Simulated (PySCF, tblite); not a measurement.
# C₅H₁₀BF₃NP: infrared bands and NMR shifts

Wanted: the infrared bands and NMR shifts of C₅H₁₀BF₃NP (`CC[P@+](C)([BH2-]C#N)C(F)(F)F`), by calculation.

Computed with tblite 0.8.0 and PySCF 2.14.0, with density-fitted response routines of our own, on a single molecule in the gas phase. Atoms are numbered from 0 throughout.

## (1) The starting structure

21 atoms, charge 0, multiplicity 1; geometry from: GFN2-xTB.

Bonds of the start (Å): C0–C1 1.53, C1–P2 1.84, P2–C3 1.82, P2–B4 1.92, B4–C5 1.55, C5–N6 1.15, P2–C7 1.89, C7–F8 1.34, C7–F9 1.34, C7–F10 1.34, C0–H11 1.09, C0–H12 1.09, C0–H13 1.09, C1–H14 1.10, C1–H15 1.10, C3–H16 1.09, C3–H17 1.09, C3–H18 1.09, B4–H19 1.19, B4–H20 1.19.

## (2) Infrared spectrum with GFN2-xTB

What the job is given:

```
{"job": {"kind": "ir", "xc": "GFN2-xTB", "basis": "xTB"}, "charge": 0, "multiplicity": 1}
C      2.249749     0.678368    -0.269400
C      1.164763     0.357690     0.753888
P     -0.445452    -0.240226     0.101193
C     -0.790441     0.692526    -1.427476
B     -1.878763    -0.300119     1.379401
C     -1.937865     1.230706     1.634345
N     -1.934828     2.370679     1.781298
C      0.048499    -1.903227    -0.655426
F     -1.040835    -2.568777    -1.052218
F      0.687331    -2.663786     0.240209
F      0.851091    -1.809164    -1.728871
H      3.148608     0.998310     0.253161
H      2.503639    -0.189637    -0.872848
H      1.940698     1.485643    -0.928537
H      1.512998    -0.403255     1.460992
H      0.915422     1.251346     1.335608
H     -0.954163     1.733202    -1.147557
H      0.022808     0.618031    -2.148162
H     -1.709722     0.305455    -1.868672
H     -1.517845    -0.911544     2.330276
H     -2.844613    -0.715280     0.828326
```

Further steps of the session: NMR shieldings: PBE0/pcSseg-1.

**Question.** After this job, these run on its result: GIAO PBE0/pcSseg-1 NMR shielding, non-relativistic, gas phase. Predict these results of the whole session: strongest single infrared mode (GFN2-xTB); zero-point energy (GFN2-xTB); 13C shifts against TMS (PBE0/pcSseg-1); 1H shifts against TMS (PBE0/pcSseg-1); 31P shifts against H3PO4 (PBE0/pcSseg-1); 11B shifts against BF3·OEt2 (PBE0/pcSseg-1); 15N shifts against NH3 (PBE0/pcSseg-1); 19F shifts against CFCl3 (PBE0/pcSseg-1).

As calculated:

```
                                   quantity                                   value
  strongest single infrared mode (GFN2-xTB)                   1066 cm⁻¹, 195 km/mol
               zero-point energy (GFN2-xTB)                           91.7 kcal/mol
     13C shifts against TMS (PBE0/pcSseg-1)        137.4, 132.3, 18.0, 9.5, 3.8 ppm
      1H shifts against TMS (PBE0/pcSseg-1)  2.55, 2.13, 1.82, 1.72, 1.69, 1.36 ppm
   31P shifts against H3PO4 (PBE0/pcSseg-1)                                18.1 ppm
11B shifts against BF3·OEt2 (PBE0/pcSseg-1)                               -48.9 ppm
     15N shifts against NH3 (PBE0/pcSseg-1)                               338.3 ppm
   19F shifts against CFCl3 (PBE0/pcSseg-1)                               -76.6 ppm
```

All 57 modes are real, so the xTB geometry is a minimum. The strongest single mode, at 1066 cm⁻¹, is spread over several atoms, C7, C1, F8, C0 among them. Unscaled tight-binding wavenumbers are off by several per cent, some by more. Its intensities can rank the bands wrongly. At PBE0/pcSseg-1: Shielding is most anisotropic at N6 (span 559 ppm, paramagnetic term -410 ppm).

One of the runs behind this, the PBE0/pcSseg-1 NMR shielding run (21 atoms in its input), needed 64 s of wall time on one thread (processor not recorded).
